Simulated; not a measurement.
**WSiH2+ (quartet): wave-function methods side by side, def2-SVP**

One table from this session's results is given with a row withheld; the runs are named, their logs left out.

Method: def2-SVP, core rule «outside noble gas», up to 9 orbitals frozen; program: unnamed code, Gaussian basis.

Plan: UHF; CCSD(T) on ROHF; CCSD(T) on UHF; CISD as a restricted active space (open shells left free, so some higher excitations enter); CCSDT(Q) on ROHF; CCSDT(Q) on UHF.

22 further runs of the same task are left out: 3 for a known fault of the program, 10 that didn't finish, 9 set aside as unsound or not needed. Runs told in other sessions of the task aren't counted.

### What is computed

The geometry is a PBE0/def2-TZVP stationary point (not a proven minimum). No spin-orbit coupling is included. Elements past krypton take def2 core potentials.

4 atoms, charge 1, spin multiplicity 4.

Atoms are counted from 1 here; the program's logs count them from 0.

Bond lengths: W1–Si2 2.363 Å, Si2–H3 1.483 Å, Si2–H4 1.483 Å. Angles: W1–Si2–H3 123.3°, W1–Si2–H4 123.3°, H3–Si2–H4 113.2°.

As a file:

| atom | x (Å) | y (Å) | z (Å) |
| --- | --- | --- | --- |
| W1 | -0.0007 | 0.0000 | 0.3401 |
| Si2 | 0.0080 | 0.0000 | -2.0225 |
| H3 | -0.0439 | 1.2382 | -2.8373 |
| H4 | -0.0439 | -1.2382 | -2.8373 |

The first run:

The input, in.yaml:

```yaml
crystal:
  periodic: [false, false, false]
  atoms:
    - {symbol: W, position_ang: [-0.000745, 0.000000, 0.340097]}
    - {symbol: Si, position_ang: [0.008021, 0.000000, -2.022534]}
    - {symbol: H, position_ang: [-0.043853, 1.238202, -2.837273]}
    - {symbol: H, position_ang: [-0.043853, -1.238202, -2.837273]}
basis:
  gaussian: {orbitals: def2-SVP}
total_charge: 1
magnetization: {spin_polarized: true, initial_magnetization: 3}
hamiltonian: {xc: hf}
output: {orbitals: {seedname: orbitals}}
```

On the command line:

```
> dft run in.yaml --threads 1 --pin off --events-out ev --progress --plain --max-ram 2393MiB
```

Among the steps run: UHF; CCSD(T) on ROHF; CCSD(T) on UHF; CISD as a restricted active space (open shells left free, so some higher excitations enter); CCSDT(Q) on ROHF; CCSDT(Q) on UHF.

One of the session's tables, all rows but one given; the rest of the session is left out.

```
   method  from RCCSDT(Q) (meV)
     ROHF                     ?
     RMP2               +1304.1
     UMP2               +1819.7
     CISD                +939.7
    RCCSD                +337.0
    UCCSD                +426.7
 RCCSD(T)                 +70.3
 UCCSD(T)                -248.8
   RCCSDT                 +22.7
   UCCSDT                -422.5
RCCSDT(Q)                     0
UCCSDT(Q)                -558.3
```

Q: Estimate the row for ROHF from the others.

The run gave: from RCCSDT(Q) (meV): +6225.7. In the column «from RCCSDT(Q) (meV)» it is the highest.

Left out of the table: UHF (another determinant or state than the rows shown).

Caveats from the session: The determinant of HF (⟨S²⟩ 4.60) is far from a pure spin state, so its energy mixes those of several spin states; that is harmless only where they are near-degenerate. The determinant of CCSD(T) (⟨S²⟩ 4.76) is far from a pure spin state, so its energy mixes those of several spin states; high orders of coupled cluster remove much of that, low ones don't. The determinant of CCSDT(Q) (⟨S²⟩ 4.76) is far from a pure spin state, so its energy mixes those of several spin states; high orders of coupled cluster remove much of that, low ones don't. The program flags RCCSD(T), UCCSD(T), UCCSDT(Q) as in doubt, so read those rows with care; the flags are broken pairs, large difference, large orbital response, lower state, other amplitudes. Warnings: spin contamination; coupled cluster took another determinant than the lowest; large T1 diagnostic. Restricted and unrestricted rows rest on different reference determinants; a gap between their highest levels can come from leftover correlation error, from unlike frozen cores or from another state. Warnings in the runs' records: large orbital response.

Run times: 6 timed runs behind this (inputs of 4 atoms) took 7 s to 16 min of wall time each (median 71 s), on one thread of Arm Neoverse V2. Of these: CCSD(T)/def2-SVP (2 runs), 70 to 72 s each; CCSDT(Q)/def2-SVP (2 runs), 4 to 16 min each. The times give a sense of scale, and aren't a controlled comparison. The hosts were shared, so the times are rough. The program was a development build.
